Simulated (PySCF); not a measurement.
# CH₉BNP: core binding energies at several levels of theory, part 2 of 3

PySCF 2.14.0. Atoms count from 0. Earlier steps stand in the parts before.

### Step 6. Core holes by ΔSCF: PBE, X2C

The job: settings as JSON, then the geometry in Å.

```
{"job": {"kind": "xps", "xc": "PBE"}, "charge": 0, "multiplicity": 1}
C     -1.437768     0.559923     0.562040
N     -0.151956     0.487812    -0.139492
B      1.015963    -0.321140     0.654049
P      2.510423    -0.470997    -0.638304
H     -1.792849    -0.461620     0.745618
H     -1.280279     1.045682     1.533120
H     -2.187131     1.118403    -0.018017
H     -0.261080     0.043834    -1.055603
H      0.191444     1.429998    -0.338645
H      1.231721     0.316445     1.673716
H      0.551261    -1.432990     0.866393
H      3.428625     0.494405    -0.121743
H      3.174769    -1.581995    -0.044902
```

Level: delta-SCF UKS PBE, pcX-2 on the ionised atom, pcseg-1 elsewhere, spin-free X2C.

Output:

```text
ground state, core basis on atom 0 (C), 136 functions
  cycle   1  E = -464.84656238  |g| = 4.26e-01
  cycle   2  E = -464.80765199  |g| = 5.50e-01
  cycle   3  E = -464.90983864  |g| = 6.70e-02
  cycle   4  E = -464.91136496  |g| = 2.70e-02
  cycle   5  E = -464.91156701  |g| = 1.03e-02
  cycle   6  E = -464.91158877  |g| = 2.17e-03
  cycle   7  E = -464.91158761  |g| = 4.66e-04
  E(ground) = -464.91097750 Eh
hole in C 1s of atom 0
  cycle   1  E = -453.64236914  |g| = 1.52e+00
  cycle   2  E = -448.34654544  |g| = 3.32e+00
  cycle   3  E = -453.93815477  |g| = 6.29e-01
  cycle   4  E = -454.04326776  |g| = 5.39e-01
  cycle   5  E = -454.18156643  |g| = 1.21e-01
  cycle   6  E = -454.18763933  |g| = 4.74e-02
  cycle   7  E = -454.18898151  |g| = 1.07e-02
  cycle   8  E = -454.18906623  |g| = 2.45e-03
  cycle   9  E = -454.18907177  |g| = 8.07e-04
  cycle  10  E = -454.18907189  |g| = 3.75e-04
  E(ion) = -454.18843344 Eh   <S^2> = 0.7615   hole on atom = 1.000   binding energy = 291.775 eV
ground state, core basis on atom 1 (N), 136 functions
  cycle   1  E = -464.92152686  |g| = 9.15e-02
  cycle   2  E = -464.92131377  |g| = 3.89e-02
  cycle   3  E = -464.92109215  |g| = 5.13e-02
  cycle   4  E = -464.92161506  |g| = 9.85e-04
  cycle   5  E = -464.92161559  |g| = 3.64e-04
  E(ground) = -464.92120485 Eh
hole in N 1s of atom 1
  cycle   1  E = -449.28270254  |g| = 1.88e+00
  cycle   2  E = -443.80620493  |g| = 3.39e+00
  cycle   3  E = -449.69455856  |g| = 5.70e-01
  cycle   4  E = -449.72989998  |g| = 5.04e-01
  cycle   5  E = -449.95585013  |g| = 1.34e-01
  cycle   6  E = -449.97005803  |g| = 5.18e-02
  cycle   7  E = -449.97190072  |g| = 1.10e-02
  cycle   8  E = -449.97198386  |g| = 2.93e-03
  cycle   9  E = -449.97199019  |g| = 1.20e-03
  cycle  10  E = -449.97199060  |g| = 2.42e-04
  E(ion) = -449.97147848 Eh   <S^2> = 0.7596   hole on atom = 1.000   binding energy = 406.803 eV
ground state, core basis on atom 2 (B), 136 functions
  cycle   1  E = -464.90477549  |g| = 5.99e-02
  cycle   2  E = -464.90455332  |g| = 4.04e-02
  cycle   3  E = -464.90469487  |g| = 3.11e-02
  cycle   4  E = -464.90489853  |g| = 3.26e-03
  cycle   5  E = -464.90490092  |g| = 6.11e-04
  cycle   6  E = -464.90490125  |g| = 9.23e-05
  E(ground) = -464.90473015 Eh
hole in B 1s of atom 2
  cycle   1  E = -457.36271200  |g| = 1.19e+00
  cycle   2  E = -456.04718349  |g| = 1.90e+00
  cycle   3  E = -457.73074192  |g| = 3.31e-01
  cycle   4  E = -457.77977138  |g| = 1.82e-01
  cycle   5  E = -457.79778525  |g| = 7.41e-02
  cycle   6  E = -457.80006267  |g| = 1.60e-02
  cycle   7  E = -457.80020744  |g| = 2.99e-03
  cycle   8  E = -457.80021287  |g| = 1.23e-03
  cycle   9  E = -457.80021412  |g| = 2.41e-04
  E(ion) = -457.80004024 Eh   <S^2> = 0.7638   hole on atom = 1.000   binding energy = 193.328 eV
ground state, core basis on atom 3 (P), 147 functions
  cycle   1  E = -465.00604294  |g| = 3.10e-01
  cycle   2  E = -465.00611941  |g| = 4.07e-02
  cycle   3  E = -465.00609888  |g| = 3.00e-02
  cycle   4  E = -465.00625186  |g| = 7.84e-03
  cycle   5  E = -465.00626852  |g| = 1.28e-03
  cycle   6  E = -465.00626859  |g| = 2.32e-04
  E(ground) = -465.00575914 Eh
hole in P 1s of atom 3
  cycle   1  E = -385.03252875  |g| = 4.79e+00
  cycle   2  E = -385.09383098  |g| = 2.35e+00
  cycle   3  E = -385.71383465  |g| = 9.00e-01
  cycle   4  E = -386.11228819  |g| = 3.39e-01
  cycle   5  E = -386.17903940  |g| = 8.69e-02
  cycle   6  E = -386.18217637  |g| = 3.55e-02
  cycle   7  E = -386.18270283  |g| = 1.26e-02
  cycle   8  E = -386.18277735  |g| = 1.67e-03
  cycle   9  E = -386.18277871  |g| = 7.52e-04
  cycle  10  E = -386.18277967  |g| = 8.23e-05
  E(ion) = -386.18231306 Eh   <S^2> = 0.7513   hole on atom = 1.000   binding energy = 2144.895 eV
hole in P 2p of atom 3
  cycle   1  E = -459.68031531  |g| = 1.38e+00
  cycle   2  E = -459.50204209  |g| = 1.28e+00
  cycle   3  E = -460.02455599  |g| = 2.41e-01
  cycle   4  E = -460.05733535  |g| = 1.03e-01
  cycle   5  E = -460.06274187  |g| = 3.78e-02
  cycle   6  E = -460.06341842  |g| = 8.76e-03
  cycle   7  E = -460.06345497  |g| = 1.42e-03
  cycle   8  E = -460.06345596  |g| = 6.86e-04
  cycle   9  E = -460.06345518  |g| = 1.21e-04
  E(ion) = -460.06295865 Eh   <S^2> = 0.7516   hole on atom = 1.002   binding energy = 134.500 eV
  2p3/2 = 134.284 eV   2p1/2 = 135.178 eV
```

It took 18 s on 1 thread of Arm Neoverse V1, shared host; peak memory 0.51 GiB.

Binding energies by hole, beside the orbital energy of the ground state; the difference holds orbital relaxation and, for a density functional, its self-interaction error:

```
     hole  stands for                       environment  ΔSCF (eV; 2p as the shell's mean)  −ε (eV)   ⟨S²⟩
C1s on C0          C0         methyl carbon bonded to N                             291.78    270.8  0.762
N1s on N1          N1  donor nitrogen of a Lewis adduct                             406.80    383.1  0.760
B1s on B2          B2         boron bonded to N, P, 2 H                             193.33    175.9  0.764
P1s on P3          P3       phosphorus bonded to B, 2 H                            2144.90   2080.0  0.751
P2p on P3          P3       phosphorus bonded to B, 2 H                             134.58    121.5  0.752
```

With the spin-orbit splitting: P3 2p3/2 134.28, 2p1/2 135.18 eV. The table gives each 2p level as the mean over the whole 2p shell (two parts 2p3/2, one part 2p1/2), which differs a little from the single hole in the log.

### Step 7. Core-electron binding energies: HF, X2C

Settings changed since step 6:

```diff
@@ -1,2 +1,2 @@
-{"job": {"kind": "xps", "xc": "PBE"}, "charge": 0, "multiplicity": 1}
+{"job": {"kind": "xps", "xc": "HF"}, "charge": 0, "multiplicity": 1}
 C     -1.437768     0.559923     0.562040
```

With the program's defaults for keys left out, this is: delta-SCF UKS HF, pcX-2 on the ionised atom, pcseg-1 elsewhere, spin-free X2C.

Output:

```text
ground state, core basis on atom 0 (C), 136 functions
  cycle   1  E = -463.65784070  |g| = 4.25e-01
  cycle   2  E = -463.71700120  |g| = 1.83e-01
  cycle   3  E = -463.72497017  |g| = 5.51e-02
  cycle   4  E = -463.72609264  |g| = 1.03e-02
  cycle   5  E = -463.72614513  |g| = 3.34e-03
  cycle   6  E = -463.72615246  |g| = 9.93e-04
  cycle   7  E = -463.72615321  |g| = 2.33e-04
  E(ground) = -463.72615321 Eh
hole in C 1s of atom 0
  cycle   1  E = -452.42526020  |g| = 1.48e+00
  cycle   2  E = -452.78495560  |g| = 7.40e-01
  cycle   3  E = -452.96217965  |g| = 1.06e-01
  cycle   4  E = -452.96698525  |g| = 2.44e-02
  cycle   5  E = -452.96757168  |g| = 1.60e-02
  cycle   6  E = -452.96800936  |g| = 9.05e-03
  cycle   7  E = -452.96822420  |g| = 2.97e-03
  cycle   8  E = -452.96824431  |g| = 9.14e-04
  cycle   9  E = -452.96824584  |g| = 4.03e-04
  E(ion) = -452.96824584 Eh   <S^2> = 0.7885   hole on atom = 1.000   binding energy = 292.738 eV
ground state, core basis on atom 1 (N), 136 functions
  cycle   1  E = -463.73858676  |g| = 2.95e-02
  cycle   2  E = -463.73865730  |g| = 4.68e-03
  cycle   3  E = -463.73866122  |g| = 2.44e-03
  cycle   4  E = -463.73866240  |g| = 2.39e-04
  E(ground) = -463.73866240 Eh
hole in N 1s of atom 1
  cycle   1  E = -448.07852364  |g| = 1.84e+00
  cycle   2  E = -448.48265190  |g| = 1.02e+00
  cycle   3  E = -448.76185712  |g| = 1.17e-01
  cycle   4  E = -448.76679969  |g| = 2.28e-02
  cycle   5  E = -448.76736931  |g| = 1.28e-02
  cycle   6  E = -448.76764304  |g| = 5.38e-03
  cycle   7  E = -448.76769703  |g| = 1.48e-03
  cycle   8  E = -448.76770047  |g| = 4.02e-04
  E(ion) = -448.76770047 Eh   <S^2> = 0.7789   hole on atom = 1.000   binding energy = 407.381 eV
ground state, core basis on atom 2 (B), 136 functions
  cycle   1  E = -463.72029700  |g| = 2.91e-02
  cycle   2  E = -463.72041385  |g| = 1.02e-02
  cycle   3  E = -463.72043411  |g| = 3.03e-03
  cycle   4  E = -463.72043644  |g| = 4.04e-04
  E(ground) = -463.72043644 Eh
hole in B 1s of atom 2
  cycle   1  E = -456.16340711  |g| = 1.16e+00
  cycle   2  E = -456.46037654  |g| = 5.39e-01
  cycle   3  E = -456.58759692  |g| = 9.62e-02
  cycle   4  E = -456.59282224  |g| = 1.99e-02
  cycle   5  E = -456.59337207  |g| = 1.32e-02
  cycle   6  E = -456.59373075  |g| = 8.57e-03
  cycle   7  E = -456.59398717  |g| = 3.59e-03
  cycle   8  E = -456.59403567  |g| = 1.35e-03
  cycle   9  E = -456.59404116  |g| = 6.58e-04
  cycle  10  E = -456.59404261  |g| = 3.43e-04
  E(ion) = -456.59404261 Eh   <S^2> = 0.7963   hole on atom = 1.000   binding energy = 193.919 eV
ground state, core basis on atom 3 (P), 147 functions
  cycle   1  E = -463.82110464  |g| = 8.38e-02
  cycle   2  E = -463.82126303  |g| = 7.15e-03
  cycle   3  E = -463.82127086  |g| = 1.85e-03
  cycle   4  E = -463.82127187  |g| = 6.12e-04
  cycle   5  E = -463.82127209  |g| = 2.16e-04
  E(ground) = -463.82127209 Eh
hole in P 1s of atom 3
  cycle   1  E = -383.71620290  |g| = 4.68e+00
  cycle   2  E = -384.71220560  |g| = 1.07e+00
  cycle   3  E = -384.82977243  |g| = 9.98e-02
  cycle   4  E = -384.83244648  |g| = 1.73e-02
  cycle   5  E = -384.83260096  |g| = 5.12e-03
  cycle   6  E = -384.83263395  |g| = 2.77e-03
  cycle   7  E = -384.83264730  |g| = 1.65e-03
  cycle   8  E = -384.83265561  |g| = 8.06e-04
  cycle   9  E = -384.83265783  |g| = 3.20e-04
  E(ion) = -384.83265783 Eh   <S^2> = 0.7549   hole on atom = 1.000   binding energy = 2149.390 eV
hole in P 2p of atom 3
  cycle   1  E = -458.49961418  |g| = 1.34e+00
  cycle   2  E = -458.83058279  |g| = 4.67e-01
  cycle   3  E = -458.87157603  |g| = 2.87e-02
  cycle   4  E = -458.87212183  |g| = 1.07e-02
  cycle   5  E = -458.87223639  |g| = 5.17e-03
  cycle   6  E = -458.87227995  |g| = 2.55e-03
  cycle   7  E = -458.87229301  |g| = 1.32e-03
  cycle   8  E = -458.87229804  |g| = 6.43e-04
  cycle   9  E = -458.87229933  |g| = 2.63e-04
  E(ion) = -458.87229933 Eh   <S^2> = 0.7606   hole on atom = 1.002   binding energy = 134.668 eV
  2p3/2 = 134.399 eV   2p1/2 = 135.252 eV
```

It took 15 s on 1 thread of Arm Neoverse V1, shared host; peak memory 0.53 GiB.

The holes in one table. −ε is the ground-state orbital energy:

```
     hole  stands for                       environment  ΔSCF (eV; 2p as the shell's mean)  −ε (eV)   ⟨S²⟩
C1s on C0          C0         methyl carbon bonded to N                             292.74    307.5  0.789
N1s on N1          N1  donor nitrogen of a Lewis adduct                             407.38    426.1  0.779
B1s on B2          B2         boron bonded to N, P, 2 H                             193.92    205.6  0.796
P1s on P3          P3       phosphorus bonded to B, 2 H                            2149.39   2179.8  0.755
P2p on P3          P3       phosphorus bonded to B, 2 H                             134.68    144.8  0.761
```

With the spin-orbit splitting: P3 2p3/2 134.40, 2p1/2 135.25 eV. The table gives each 2p level as the mean over the whole 2p shell (two parts 2p3/2, one part 2p1/2), which differs a little from the single hole in the log.

### Step 8. Core holes by ΔSCF: SCAN, X2C

Settings changed since step 7:

```diff
@@ -1,2 +1,2 @@
-{"job": {"kind": "xps", "xc": "HF"}, "charge": 0, "multiplicity": 1}
+{"job": {"kind": "xps", "basis": "pcX-1"}, "charge": 0, "multiplicity": 1}
 C     -1.437768     0.559923     0.562040
```

Method: delta-SCF UKS SCAN, pcX-1 on the ionised atom, pcseg-1 elsewhere, spin-free X2C.

Output:

```text
ground state, core basis on atom 0 (C), 115 functions
  cycle   1  E = -465.12265085  |g| = 3.75e-01
  cycle   2  E = -465.11962599  |g| = 4.02e-01
  cycle   3  E = -465.17287816  |g| = 5.60e-02
  cycle   4  E = -465.17387832  |g| = 2.29e-02
  cycle   5  E = -465.17402861  |g| = 7.53e-03
  cycle   6  E = -465.17404234  |g| = 1.79e-03
  cycle   7  E = -465.17404214  |g| = 5.01e-04
  cycle   8  E = -465.17404108  |g| = 1.69e-04
  E(ground) = -465.20124088 Eh
hole in C 1s of atom 0
  cycle   1  E = -453.86907965  |g| = 1.50e+00
  cycle   2  E = -451.03019546  |g| = 2.50e+00
  cycle   3  E = -454.13122062  |g| = 7.09e-01
  cycle   4  E = -454.36996181  |g| = 3.35e-01
  cycle   5  E = -454.41067693  |g| = 1.31e-01
  cycle   6  E = -454.41723247  |g| = 3.42e-02
  cycle   7  E = -454.41797738  |g| = 7.17e-03
  cycle   8  E = -454.41801748  |g| = 2.59e-03
  cycle   9  E = -454.41802267  |g| = 1.46e-03
  cycle  10  E = -454.41802561  |g| = 7.81e-04
  cycle  11  E = -454.41802574  |g| = 2.71e-04
  E(ion) = -454.44427842 Eh   <S^2> = 0.7700   hole on atom = 1.000   binding energy = 292.712 eV
ground state, core basis on atom 1 (N), 115 functions
  cycle   1  E = -465.17501378  |g| = 5.32e-02
  cycle   2  E = -465.17447005  |g| = 7.19e-02
  cycle   3  E = -465.17556869  |g| = 6.27e-03
  cycle   4  E = -465.17557343  |g| = 4.54e-03
  cycle   5  E = -465.17558015  |g| = 3.03e-04
  E(ground) = -465.20112479 Eh
hole in N 1s of atom 1
  cycle   1  E = -449.50165056  |g| = 1.86e+00
  cycle   2  E = -447.32710254  |g| = 2.53e+00
  cycle   3  E = -449.98912742  |g| = 5.86e-01
  cycle   4  E = -450.14055882  |g| = 2.53e-01
  cycle   5  E = -450.18367192  |g| = 9.88e-02
  cycle   6  E = -450.19066150  |g| = 1.98e-02
  cycle   7  E = -450.19090035  |g| = 7.73e-03
  cycle   8  E = -450.19094190  |g| = 1.80e-03
  cycle   9  E = -450.19094572  |g| = 7.74e-04
  cycle  10  E = -450.19094518  |g| = 2.52e-04
  E(ion) = -450.21606025 Eh   <S^2> = 0.7652   hole on atom = 1.000   binding energy = 407.764 eV
ground state, core basis on atom 2 (B), 115 functions
  cycle   1  E = -465.17312442  |g| = 3.72e-02
  cycle   2  E = -465.17277736  |g| = 5.02e-02
  cycle   3  E = -465.17335233  |g| = 5.22e-03
  cycle   4  E = -465.17335978  |g| = 6.11e-04
  cycle   5  E = -465.17335980  |g| = 2.13e-04
  E(ground) = -465.20307595 Eh
hole in B 1s of atom 2
  cycle   1  E = -457.61498603  |g| = 1.17e+00
  cycle   2  E = -456.74005333  |g| = 1.63e+00
  cycle   3  E = -457.98229220  |g| = 3.00e-01
  cycle   4  E = -458.03103664  |g| = 1.15e-01
  cycle   5  E = -458.03977192  |g| = 3.26e-02
  cycle   6  E = -458.04022854  |g| = 1.43e-02
  cycle   7  E = -458.04032209  |g| = 5.92e-03
  cycle   8  E = -458.04034817  |g| = 2.04e-03
  cycle   9  E = -458.04035100  |g| = 1.07e-03
  cycle  10  E = -458.04035422  |g| = 2.64e-04
  E(ion) = -458.07147467 Eh   <S^2> = 0.7744   hole on atom = 1.000   binding energy = 194.061 eV
ground state, core basis on atom 3 (P), 127 functions
  cycle   1  E = -465.29004857  |g| = 2.13e-01
  cycle   2  E = -465.29008458  |g| = 2.49e-02
  cycle   3  E = -465.29002228  |g| = 2.93e-02
  cycle   4  E = -465.29026992  |g| = 3.55e-03
  cycle   5  E = -465.29027165  |g| = 2.08e-03
  cycle   6  E = -465.29027295  |g| = 1.09e-04
  E(ground) = -465.28655688 Eh
hole in P 1s of atom 3
  cycle   1  E = -385.18748599  |g| = 4.71e+00
  cycle   2  E = -385.57967927  |g| = 2.04e+00
  cycle   3  E = -386.09099954  |g| = 6.68e-01
  cycle   4  E = -386.29920453  |g| = 2.27e-01
  cycle   5  E = -386.32864534  |g| = 4.40e-02
  cycle   6  E = -386.32937256  |g| = 2.17e-02
  cycle   7  E = -386.32958069  |g| = 7.07e-03
  cycle   8  E = -386.32960366  |g| = 1.91e-03
  cycle   9  E = -386.32960490  |g| = 6.38e-04
  cycle  10  E = -386.32960626  |g| = 1.14e-04
  E(ion) = -386.32816686 Eh   <S^2> = 0.7519   hole on atom = 1.000   binding energy = 2148.567 eV
hole in P 2p of atom 3
  cycle   1  E = -459.92210535  |g| = 1.38e+00
  cycle   2  E = -459.92294788  |g| = 1.08e+00
  cycle   3  E = -460.28168445  |g| = 1.92e-01
  cycle   4  E = -460.30196203  |g| = 7.00e-02
  cycle   5  E = -460.30457637  |g| = 2.35e-02
  cycle   6  E = -460.30479426  |g| = 1.06e-02
  cycle   7  E = -460.30485038  |g| = 3.49e-03
  cycle   8  E = -460.30485611  |g| = 1.04e-03
  cycle   9  E = -460.30485772  |g| = 5.98e-04
  cycle  10  E = -460.30485766  |g| = 1.28e-04
  E(ion) = -460.31325623 Eh   <S^2> = 0.7534   hole on atom = 1.002   binding energy = 135.330 eV
  2p3/2 = 135.121 eV   2p1/2 = 136.011 eV
```

It took 25 s on 1 thread of Arm Neoverse V1, shared host; peak memory 0.45 GiB.

The holes in one table. −ε is the ground-state orbital energy:

```
     hole  stands for                       environment  ΔSCF (eV; 2p as the shell's mean)  −ε (eV)   ⟨S²⟩
C1s on C0          C0         methyl carbon bonded to N                             292.71    275.3  0.770
N1s on N1          N1  donor nitrogen of a Lewis adduct                             407.76    388.3  0.765
B1s on B2          B2         boron bonded to N, P, 2 H                             194.06    178.7  0.774
P1s on P3          P3       phosphorus bonded to B, 2 H                            2148.57   2091.2  0.752
P2p on P3          P3       phosphorus bonded to B, 2 H                             135.42    124.3  0.753
```

With the spin-orbit splitting: P3 2p3/2 135.12, 2p1/2 136.01 eV. The table gives each 2p level as the mean over the whole 2p shell (two parts 2p3/2, one part 2p1/2), which differs a little from the single hole in the log.

[end of part 2 of 3]
